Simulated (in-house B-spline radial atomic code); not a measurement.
# Bk²⁺: excited configurations

Wanted: excitation energies of Bk²⁺ as differences of total energies (ΔSCF).

Method: scalar-relativistic (spin-free one-electron X2C) PBE0, spin-polarised, spherical density, exact exchange averaged over the configuration, Fermi nucleus, basis-set limit. Code: in-house B-spline radial atomic code version 1.

## Step 1: Starting point

* element: berkelium (Z = 97)
* charge: +2
* electrons: 95
* configuration: [Rn] 5f9
* Hamiltonian: scalar-relativistic (X2C)
* nucleus: Fermi, rms radius 5.815 fm

The outer shells:

[Rn] 5f9
```
[Rn] core
5f [↑↓][↑↓][↑ ][↑ ][↑ ][↑ ][↑ ]
```

Where spins are not typed, each open shell is filled with up spins first.

## Step 2: Reference run

Settings, as recorded:

```ini
Z = 97
electrons = 95.0
configuration = [Rn] 5f9
hamiltonian = x2c
method = pbe0
spin_polarised = True
nucleus = fermi
rms_radius = 5.815319278795736
mass_number = 247
atomic_mass = 247.070305889
speed_of_light = 137.035999084
exact_exchange = averaged over the configuration
```

The run is started by

```
$ python run_scf.py task.json out
```

One command runs all members of the session, one after another, from task.json.

From the run's result record (rounded, not every field):

```text
{
  "status": "converged",
  "scf [iteration, energy, orbital gradient]": [
    [1, -32060.6172846, 1.78],
    [2, -32073.9772306, 0.776],
    [3, -32086.3938998, 0.177],
    [4, -32087.1632281, 0.0563],
    [5, -32087.2468894, 0.0315],
    [6, -32087.2646314, 0.00692],
    [7, -32087.2649202, 0.00438],
    [8, -32087.2658057, 0.000629],
    [9, -32087.2658218, 2.96e-05],
    [10, -32087.2658218, 3.25e-06],
    [11, -32087.2658218, 2.17e-07]
  ],
  "energy [hartree]": {"total": -32087.2658218, "kinetic": 40522.3396401, "nuclear": -83955.9991596, "coulomb": 11883.2268823, "exact_exchange": -131.860349006, "xc": -404.972835593},
  "orbitals [hartree, bohr; first row names the columns]": [
    ["name", "occ", "eps", "<r>", "<r^2>", "<1/r>", "r_max"],
    ["1s up", 1.0, -4839.2457, 0.011622, 0.00019744, 159.11, 0.0062524],
    ["1s down", 1.0, -4839.2457, 0.011622, 0.00019744, 159.11, 0.0062524],
    ["2s up", 1.0, -925.31918, 0.051745, 0.00325, 38.412, 0.04419],
    ["2s down", 1.0, -925.31852, 0.051745, 0.00325, 38.412, 0.04419],
    ["2p up", 3.0, -761.48232, 0.049057, 0.0029716, 26.643, 0.037603],
    ["2p down", 3.0, -761.48164, 0.049057, 0.0029716, 26.643, 0.037603],
    ["3s up", 1.0, -238.8168, 0.13569, 0.021247, 13.408, 0.12636],
    ["3s down", 1.0, -238.78972, 0.13569, 0.021245, 13.409, 0.12635],
    ["3p up", 3.0, -193.56293, 0.14053, 0.02305, 10.351, 0.12959],
    ["3p down", 3.0, -193.5333, 0.14053, 0.023047, 10.352, 0.12958],
    ["3d up", 5.0, -154.17546, 0.1294, 0.019576, 9.2555, 0.10666],
    ["3d down", 5.0, -154.14829, 0.12939, 0.019572, 9.2563, 0.10665],
    ["4s up", 1.0, -63.506022, 0.29364, 0.097496, 5.6128, 0.28089],
    ["4s down", 1.0, -63.489366, 0.29367, 0.097509, 5.6116, 0.28091],
    ["4p up", 3.0, -48.602601, 0.31681, 0.11415, 4.5621, 0.30098],
    ["4p down", 3.0, -48.588443, 0.31682, 0.11414, 4.5615, 0.30101],
    ["4d up", 5.0, -33.718596, 0.32962, 0.12503, 4.0352, 0.30508],
    ["4d down", 5.0, -33.702449, 0.32957, 0.12498, 4.035, 0.30511],
    ["5s up", 1.0, -14.964143, 0.60398, 0.4079, 2.4712, 0.5766],
    ["5s down", 1.0, -14.876343, 0.60257, 0.40599, 2.4793, 0.57583],
    ["5p up", 3.0, -10.202828, 0.67876, 0.51721, 2.0372, 0.63967],
    ["5p down", 3.0, -10.085693, 0.67675, 0.51418, 2.045, 0.63844],
    ["4f up", 7.0, -18.839694, 0.32155, 0.12036, 3.676, 0.2622],
    ["4f down", 7.0, -18.807541, 0.3216, 0.12036, 3.675, 0.26235],
    ["5d up", 5.0, -5.2025884, 0.79301, 0.71447, 1.6794, 0.71989],
    ["5d down", 5.0, -5.0436263, 0.79028, 0.70979, 1.6868, 0.71772],
    ["6s up", 1.0, -2.657183, 1.3345, 1.9917, 1.0188, 1.2182],
    ["6s down", 1.0, -2.5440878, 1.3467, 2.0295, 1.0066, 1.2227],
    ["6p up", 3.0, -1.4993809, 1.6516, 3.0704, 0.786, 1.4599],
    ["6p down", 3.0, -1.4171603, 1.6809, 3.1836, 0.7691, 1.4745],
    ["5f up", 7.0, -0.75838894, 1.2027, 1.7778, 1.112, 0.89839],
    ["5f down", 2.0, -0.6419828, 1.2466, 1.9455, 1.0878, 0.89897]
  ],
  "sum_r [bohr^k]": {"-1": 917.4653, "1": 49.89623, "2": 54.36417}
}
```

It took 1 s on 1 thread, shared host.

## Step 3: [Xe] 4f13 5d10 5f9 6s2 6p6 7p1

The settings differ from step 2 so:

```diff
@@ -2,3 +2,3 @@
 electrons = 95.0
-configuration = [Rn] 5f9
+configuration = [Xe] 4f13 5d10 5f9 6s2 6p6 7p1
 hamiltonian = x2c
```

From the record:

```text
{
  "status": "converged",
  "iterations": 11,
  "energy [hartree]": {"total": -32068.6585012, "kinetic": 40507.3245148, "nuclear": -83834.4864186, "coulomb": 11793.0150966, "exact_exchange": -130.963767215, "xc": -403.547926813},
  "orbitals [hartree, bohr; first row names the columns]": [
    ["name", "occ", "eps", "<r>"],
    ["1s up", 1.0, -4840.5232, 0.011622],
    ["1s down", 1.0, -4840.523, 0.011622],
    ["2s up", 1.0, -926.67664, 0.051747],
    ["2s down", 1.0, -926.67305, 0.051747],
    ["2p up", 3.0, -762.83486, 0.04906],
    ["2p down", 3.0, -762.83116, 0.049059],
    ["3s up", 1.0, -240.28514, 0.1357],
    ["3s down", 1.0, -240.19701, 0.13567],
    ["3p up", 3.0, -195.02967, 0.14053],
    ["3p down", 3.0, -194.93145, 0.1405],
    ["3d up", 5.0, -155.63793, 0.1294],
    ["3d down", 5.0, -155.54734, 0.12935],
    ["4s up", 1.0, -64.744663, 0.29293],
    ["4s down", 1.0, -64.636308, 0.293],
    ["4p up", 3.0, -49.781074, 0.31573],
    ["4p down", 3.0, -49.678114, 0.31581],
    ["4d up", 5.0, -34.866939, 0.32789],
    ["4d down", 5.0, -34.752868, 0.328],
    ["5s up", 1.0, -15.603298, 0.59892],
    ["5s down", 1.0, -15.480077, 0.59788],
    ["5p up", 3.0, -10.765176, 0.67156],
    ["5p down", 3.0, -10.617589, 0.67009],
    ["4f up", 7.0, -20.036372, 0.31848],
    ["4f down", 6.0, -19.916719, 0.31874],
    ["5d up", 5.0, -5.6846081, 0.77978],
    ["5d down", 5.0, -5.4992148, 0.77817],
    ["5f up", 7.0, -1.1019935, 1.1091],
    ["5f down", 2.0, -0.9675509, 1.1366],
    ["6s up", 1.0, -2.9417563, 1.3072],
    ["6s down", 1.0, -2.8219343, 1.3203],
    ["6p up", 3.0, -1.7295869, 1.5969],
    ["6p down", 3.0, -1.6434406, 1.6225],
    ["7p up", 1.0, -0.4760331, 4.1239]
  ],
  "sum_r [bohr^k]": {"-1": 916.2177, "1": 52.18869, "2": 68.39655},
  "energy_minus_base [hartree]": 18.6073206
}
```

It took 0.9 s on 1 thread, shared host.

energy_minus_base is the energy less that of the reference run.

## Step 4: Run with [Xe] 4f14 5d10 5f9 6s2 6p5 7d1

The settings differ from step 3 so:

```diff
@@ -2,3 +2,3 @@
 electrons = 95.0
-configuration = [Xe] 4f13 5d10 5f9 6s2 6p6 7p1
+configuration = [Xe] 4f14 5d10 5f9 6s2 6p5 7d1
 hamiltonian = x2c
```

From the record:

```text
{
  "status": "converged",
  "iterations": 11,
  "energy [hartree]": {"total": -32086.0423992, "kinetic": 40520.8285312, "nuclear": -83926.6905134, "coulomb": 11856.2616967, "exact_exchange": -131.701807136, "xc": -404.740306643},
  "orbitals [hartree, bohr; first row names the columns]": [
    ["name", "occ", "eps", "<r>"],
    ["1s up", 1.0, -4839.5477, 0.011622],
    ["1s down", 1.0, -4839.5456, 0.011622],
    ["2s up", 1.0, -925.61114, 0.051745],
    ["2s down", 1.0, -925.60927, 0.051744],
    ["2p up", 3.0, -761.77516, 0.049057],
    ["2p down", 3.0, -761.77241, 0.049057],
    ["3s up", 1.0, -239.1018, 0.13569],
    ["3s down", 1.0, -239.07273, 0.13569],
    ["3p up", 3.0, -193.8481, 0.14053],
    ["3p down", 3.0, -193.81604, 0.14053],
    ["3d up", 5.0, -154.46061, 0.1294],
    ["3d down", 5.0, -154.43162, 0.12939],
    ["4s up", 1.0, -63.791497, 0.29364],
    ["4s down", 1.0, -63.771745, 0.29367],
    ["4p up", 3.0, -48.888181, 0.31681],
    ["4p down", 3.0, -48.870739, 0.31682],
    ["4d up", 5.0, -34.004081, 0.32962],
    ["4d down", 5.0, -33.985232, 0.32957],
    ["5s up", 1.0, -15.251596, 0.60404],
    ["5s down", 1.0, -15.155405, 0.60268],
    ["5p up", 3.0, -10.491581, 0.67892],
    ["5p down", 3.0, -10.365991, 0.67703],
    ["4f up", 7.0, -19.124769, 0.32156],
    ["4f down", 7.0, -19.089997, 0.32159],
    ["5d up", 5.0, -5.4942248, 0.7934],
    ["5d down", 5.0, -5.3256297, 0.78968],
    ["5f up", 7.0, -1.0454253, 1.1733],
    ["5f down", 2.0, -0.90732169, 1.198],
    ["6s up", 1.0, -2.9498409, 1.3266],
    ["6s down", 1.0, -2.7828998, 1.3347],
    ["6p up", 3.0, -1.7713495, 1.6184],
    ["6p down", 2.0, -1.6468078, 1.6485],
    ["7d up", 1.0, -0.30196787, 5.9646]
  ],
  "sum_r [bohr^k]": {"-1": 917.1637, "1": 53.69292, "2": 88.71954},
  "energy_minus_base [hartree]": 1.22342259
}
```

It took 0.92 s on 1 thread, shared host.

## Step 5: Configuration [Rn] 5f8 7p1

The settings differ from step 4 so:

```diff
@@ -2,3 +2,3 @@
 electrons = 95.0
-configuration = [Xe] 4f14 5d10 5f9 6s2 6p5 7d1
+configuration = [Rn] 5f8 7p1
 hamiltonian = x2c
```

From the record:

```text
{
  "status": "converged",
  "iterations": 11,
  "energy [hartree]": {"total": -32087.0023561, "kinetic": 40522.649309, "nuclear": -83927.9274274, "coulomb": 11854.7776222, "exact_exchange": -131.826536864, "xc": -404.675322944},
  "orbitals [hartree, bohr; first row names the columns]": [
    ["name", "occ", "eps", "<r>"],
    ["1s up", 1.0, -4839.5389, 0.011622],
    ["1s down", 1.0, -4839.5387, 0.011622],
    ["2s up", 1.0, -925.62392, 0.051745],
    ["2s down", 1.0, -925.62291, 0.051745],
    ["2p up", 3.0, -761.7865, 0.049057],
    ["2p down", 3.0, -761.78536, 0.049057],
    ["3s up", 1.0, -239.13592, 0.1357],
    ["3s down", 1.0, -239.10137, 0.13569],
    ["3p up", 3.0, -193.88237, 0.14054],
    ["3p down", 3.0, -193.84453, 0.14053],
    ["3d up", 5.0, -154.49401, 0.1294],
    ["3d down", 5.0, -154.45936, 0.12939],
    ["4s up", 1.0, -63.823219, 0.29363],
    ["4s down", 1.0, -63.801764, 0.29367],
    ["4p up", 3.0, -48.919159, 0.31681],
    ["4p down", 3.0, -48.90083, 0.31681],
    ["4d up", 5.0, -34.035187, 0.32962],
    ["4d down", 5.0, -34.014391, 0.32956],
    ["5s up", 1.0, -15.288965, 0.60392],
    ["5s down", 1.0, -15.176767, 0.60217],
    ["5p up", 3.0, -10.52715, 0.67843],
    ["5p down", 3.0, -10.378256, 0.67596],
    ["4f up", 7.0, -19.158951, 0.32154],
    ["4f down", 7.0, -19.11793, 0.32158],
    ["5d up", 5.0, -5.5221235, 0.79132],
    ["5d down", 5.0, -5.3216482, 0.78808],
    ["6s up", 1.0, -2.9220463, 1.3176],
    ["6s down", 1.0, -2.7798316, 1.332],
    ["6p up", 3.0, -1.7239154, 1.6085],
    ["6p down", 3.0, -1.6191477, 1.6386],
    ["5f up", 7.0, -1.0403431, 1.1496],
    ["5f down", 1.0, -0.89119996, 1.1822],
    ["7p up", 1.0, -0.47482695, 4.1339]
  ],
  "sum_r [bohr^k]": {"-1": 917.1765, "1": 52.03602, "2": 68.64438},
  "energy_minus_base [hartree]": 0.263465736
}
```

It took 0.84 s on 1 thread, shared host.

## Step 6: [Xe] 4f14 5d9 5f9 6s2 6p6 7s1

The settings differ from step 5 so:

```diff
@@ -2,3 +2,3 @@
 electrons = 95.0
-configuration = [Rn] 5f8 7p1
+configuration = [Xe] 4f14 5d9 5f9 6s2 6p6 7s1
 hamiltonian = x2c
```

From the record:

```text
{
  "status": "converged",
  "iterations": 11,
  "energy [hartree]": {"total": -32082.8004595, "kinetic": 40518.6352429, "nuclear": -83913.4244268, "coulomb": 11848.0473684, "exact_exchange": -131.538621365, "xc": -404.520022543},
  "orbitals [hartree, bohr; first row names the columns]": [
    ["name", "occ", "eps", "<r>"],
    ["1s up", 1.0, -4839.6971, 0.011622],
    ["1s down", 1.0, -4839.696, 0.011622],
    ["2s up", 1.0, -925.77919, 0.051744],
    ["2s down", 1.0, -925.76641, 0.051744],
    ["2p up", 3.0, -761.94269, 0.049056],
    ["2p down", 3.0, -761.93069, 0.049056],
    ["3s up", 1.0, -239.24093, 0.13569],
    ["3s down", 1.0, -239.20514, 0.13568],
    ["3p up", 3.0, -193.9867, 0.14053],
    ["3p down", 3.0, -193.94776, 0.14052],
    ["3d up", 5.0, -154.60466, 0.12939],
    ["3d down", 5.0, -154.56426, 0.12938],
    ["4s up", 1.0, -63.919738, 0.29361],
    ["4s down", 1.0, -63.888593, 0.29365],
    ["4p up", 3.0, -49.013989, 0.31678],
    ["4p down", 3.0, -48.986768, 0.31678],
    ["4d up", 5.0, -34.129952, 0.32957],
    ["4d down", 5.0, -34.097006, 0.32959],
    ["5s up", 1.0, -15.358502, 0.60314],
    ["5s down", 1.0, -15.206118, 0.60131],
    ["5p up", 3.0, -10.583232, 0.67697],
    ["5p down", 3.0, -10.387921, 0.67479],
    ["4f up", 7.0, -19.249899, 0.32145],
    ["4f down", 7.0, -19.202349, 0.32141],
    ["5d up", 5.0, -5.5583486, 0.78766],
    ["5d down", 4.0, -5.3399405, 0.78593],
    ["5f up", 7.0, -1.0335448, 1.1303],
    ["5f down", 2.0, -0.87131133, 1.1689],
    ["6s up", 1.0, -2.8889847, 1.3112],
    ["6s down", 1.0, -2.754806, 1.327],
    ["6p up", 3.0, -1.6798787, 1.6097],
    ["6p down", 3.0, -1.5847186, 1.6324],
    ["7s up", 1.0, -0.65979813, 3.2269]
  ],
  "sum_r [bohr^k]": {"-1": 917.0297, "1": 51.2961, "2": 61.7104},
  "energy_minus_base [hartree]": 4.46536235
}
```

Wall time 0.85 s (1 thread, shared host).

## Step 7: Configuration [Xe] 4f13 5d10 5f10 6s2 6p6

The settings differ from step 6 so:

```diff
@@ -2,3 +2,3 @@
 electrons = 95.0
-configuration = [Xe] 4f14 5d9 5f9 6s2 6p6 7s1
+configuration = [Xe] 4f13 5d10 5f10 6s2 6p6
 hamiltonian = x2c
```

From the record:

```text
{
  "status": "converged",
  "iterations": 11,
  "energy [hartree]": {"total": -32068.9869302, "kinetic": 40507.0506982, "nuclear": -83863.9261074, "coulomb": 11822.8021011, "exact_exchange": -131.038660803, "xc": -403.874961418},
  "orbitals [hartree, bohr; first row names the columns]": [
    ["name", "occ", "eps", "<r>"],
    ["1s up", 1.0, -4840.2157, 0.011622],
    ["1s down", 1.0, -4840.2157, 0.011622],
    ["2s up", 1.0, -926.35696, 0.051747],
    ["2s down", 1.0, -926.35375, 0.051746],
    ["2p up", 3.0, -762.51577, 0.04906],
    ["2p down", 3.0, -762.51256, 0.049059],
    ["3s up", 1.0, -239.95052, 0.13569],
    ["3s down", 1.0, -239.87005, 0.13567],
    ["3p up", 3.0, -194.69477, 0.14053],
    ["3p down", 3.0, -194.60493, 0.1405],
    ["3d up", 5.0, -155.30392, 0.1294],
    ["3d down", 5.0, -155.22098, 0.12935],
    ["4s up", 1.0, -64.412328, 0.29293],
    ["4s down", 1.0, -64.308746, 0.293],
    ["4p up", 3.0, -49.449403, 0.31573],
    ["4p down", 3.0, -49.350614, 0.31581],
    ["4d up", 5.0, -34.535248, 0.32789],
    ["4d down", 5.0, -34.425854, 0.32801],
    ["5s up", 1.0, -15.263995, 0.599],
    ["5s down", 1.0, -15.165181, 0.59828],
    ["5p up", 3.0, -10.426865, 0.67193],
    ["5p down", 3.0, -10.31062, 0.67087],
    ["4f up", 7.0, -19.701949, 0.31849],
    ["4f down", 6.0, -19.591231, 0.31872],
    ["5d up", 5.0, -5.3517698, 0.78151],
    ["5d down", 5.0, -5.2068719, 0.78035],
    ["5f up", 7.0, -0.80585443, 1.1559],
    ["5f down", 3.0, -0.7030836, 1.1909],
    ["6s up", 1.0, -2.6676324, 1.3245],
    ["6s down", 1.0, -2.575423, 1.3357],
    ["6p up", 3.0, -1.4975572, 1.6412],
    ["6p down", 3.0, -1.4329324, 1.6661]
  ],
  "sum_r [bohr^k]": {"-1": 916.5206, "1": 50.01224, "2": 53.99996},
  "energy_minus_base [hartree]": 18.2788916
}
```

It took 0.93 s on 1 thread, shared host.

Radial density 4πr²n(r) and radial functions P(r) = rR(r):

| r (bohr) | 4πr²n | 4f down | 5f down |
| --- | --- | --- | --- |
| 0.00147 | 71.73 | 0.0000 | 0.0000 |
| 0.00227 | 101.8 | 0.0000 | 0.0000 |
| 0.00351 | 133.0 | 0.0000 | 0.0000 |
| 0.00543 | 153.4 | 0.0001 | 0.0000 |
| 0.00840 | 149.3 | 0.0003 | 0.0001 |
| 0.0130 | 127.8 | 0.0014 | 0.0005 |
| 0.0201 | 133.5 | 0.0063 | 0.0022 |
| 0.0311 | 182.9 | 0.0268 | 0.0095 |
| 0.0481 | 181.2 | 0.1013 | 0.0358 |
| 0.0744 | 154.2 | 0.3264 | 0.1142 |
| 0.115 | 187.2 | 0.8321 | 0.2837 |
| 0.178 | 120.0 | 1.5412 | 0.4842 |
| 0.275 | 136.6 | 1.8595 | 0.4212 |
| 0.426 | 62.74 | 1.2858 | -0.1577 |
| 0.659 | 46.65 | 0.4300 | -0.8397 |
| 1.02 | 24.16 | 0.0538 | -0.9507 |
| 1.58 | 10.50 | 0.0017 | -0.6122 |
| 2.44 | 2.030 | -0.0001 | -0.2693 |
| 3.77 | 0.09427 | 0.0000 | -0.0771 |
| 5.83 | 0.0008143 | 0.0000 | -0.0106 |

On the record's full grid the radial density has clear maxima near r = 0.0068, 0.039, 0.12, 0.28 bohr.

## Step 8: [Xe] 4f14 5d10 5f9 6s2 6p5 6d1

The settings differ from step 7 so:

```diff
@@ -2,3 +2,3 @@
 electrons = 95.0
-configuration = [Xe] 4f13 5d10 5f10 6s2 6p6
+configuration = [Xe] 4f14 5d10 5f9 6s2 6p5 6d1
 hamiltonian = x2c
```

From the record:

```text
{
  "status": "converged",
  "iterations": 11,
  "energy [hartree]": {"total": -32086.4086332, "kinetic": 40521.1441027, "nuclear": -83944.3864652, "coulomb": 11873.447939, "exact_exchange": -131.725179283, "xc": -404.889030506},
  "orbitals [hartree, bohr; first row names the columns]": [
    ["name", "occ", "eps", "<r>"],
    ["1s up", 1.0, -4839.3647, 0.011622],
    ["1s down", 1.0, -4839.3627, 0.011622],
    ["2s up", 1.0, -925.42809, 0.051745],
    ["2s down", 1.0, -925.42563, 0.051744],
    ["2p up", 3.0, -761.59203, 0.049057],
    ["2p down", 3.0, -761.58875, 0.049057],
    ["3s up", 1.0, -238.92081, 0.13569],
    ["3s down", 1.0, -238.89198, 0.13569],
    ["3p up", 3.0, -193.66711, 0.14053],
    ["3p down", 3.0, -193.63531, 0.14053],
    ["3d up", 5.0, -154.27955, 0.1294],
    ["3d down", 5.0, -154.2505, 0.12939],
    ["4s up", 1.0, -63.610781, 0.29364],
    ["4s down", 1.0, -63.59083, 0.29367],
    ["4p up", 3.0, -48.707417, 0.31681],
    ["4p down", 3.0, -48.689768, 0.31682],
    ["4d up", 5.0, -33.82348, 0.32962],
    ["4d down", 5.0, -33.804223, 0.32957],
    ["5s up", 1.0, -15.070786, 0.604],
    ["5s down", 1.0, -14.974269, 0.60267],
    ["5p up", 3.0, -10.310031, 0.6788],
    ["5p down", 3.0, -10.184535, 0.67696],
    ["4f up", 7.0, -18.944066, 0.32156],
    ["4f down", 7.0, -18.909293, 0.32159],
    ["5d up", 5.0, -5.3110441, 0.79313],
    ["5d down", 5.0, -5.1430357, 0.78939],
    ["5f up", 7.0, -0.86433336, 1.1891],
    ["5f down", 2.0, -0.72266334, 1.209],
    ["6s up", 1.0, -2.7669414, 1.3314],
    ["6s down", 1.0, -2.5935782, 1.336],
    ["6p up", 3.0, -1.6021295, 1.6379],
    ["6p down", 2.0, -1.4618296, 1.6619],
    ["6d up", 1.0, -0.595529, 2.544]
  ],
  "sum_r [bohr^k]": {"-1": 917.346, "1": 50.49312, "2": 57.60197},
  "energy_minus_base [hartree]": 0.857188587
}
```

Wall time 0.93 s (1 thread, shared host).

## Step 9: The excitation energies

| net move | configuration | 2|M_S|+1 | energy above the reference (eV) | largest <r> (bohr) |
| --- | --- | --- | --- | --- |
| 5f → 7p | [Rn] 5f8 7p1 | 8 | 7.169 | 4.13 |
| 6p → 6d | [Xe] 4f14 5d10 5f9 6s2 6p5 6d1 | 8 | 23.325 | 2.54 |
| 6p → 7d | [Xe] 4f14 5d10 5f9 6s2 6p5 7d1 | 8 | 33.291 | 5.96 |
| 5d → 7s | [Xe] 4f14 5d9 5f9 6s2 6p6 7s1 | 8 | 121.51 | 3.23 |
| 4f → 5f | [Xe] 4f13 5d10 5f10 6s2 6p6 | 6 | 497.39 | 1.67 |
| 4f → 7p | [Xe] 4f13 5d10 5f9 6s2 6p6 7p1 | 8 | 506.33 | 4.12 |

The energies run from 7.169 eV (5f → 7p) to 506.33 eV (4f → 7p). 4 of them lie more than 60 % above minus the reference's highest level (17.469 eV), in the range where a state can decay by emitting an electron. Two partly filled shells share a symmetry and can mix in the average, which may lower the energy, for: 4f → 5f; 4f → 7p. The reference has 2|M_S|+1 = 6; 5 of the configurations differ from it in spin. These are spherical averages at the typed spins, not spectroscopic levels.
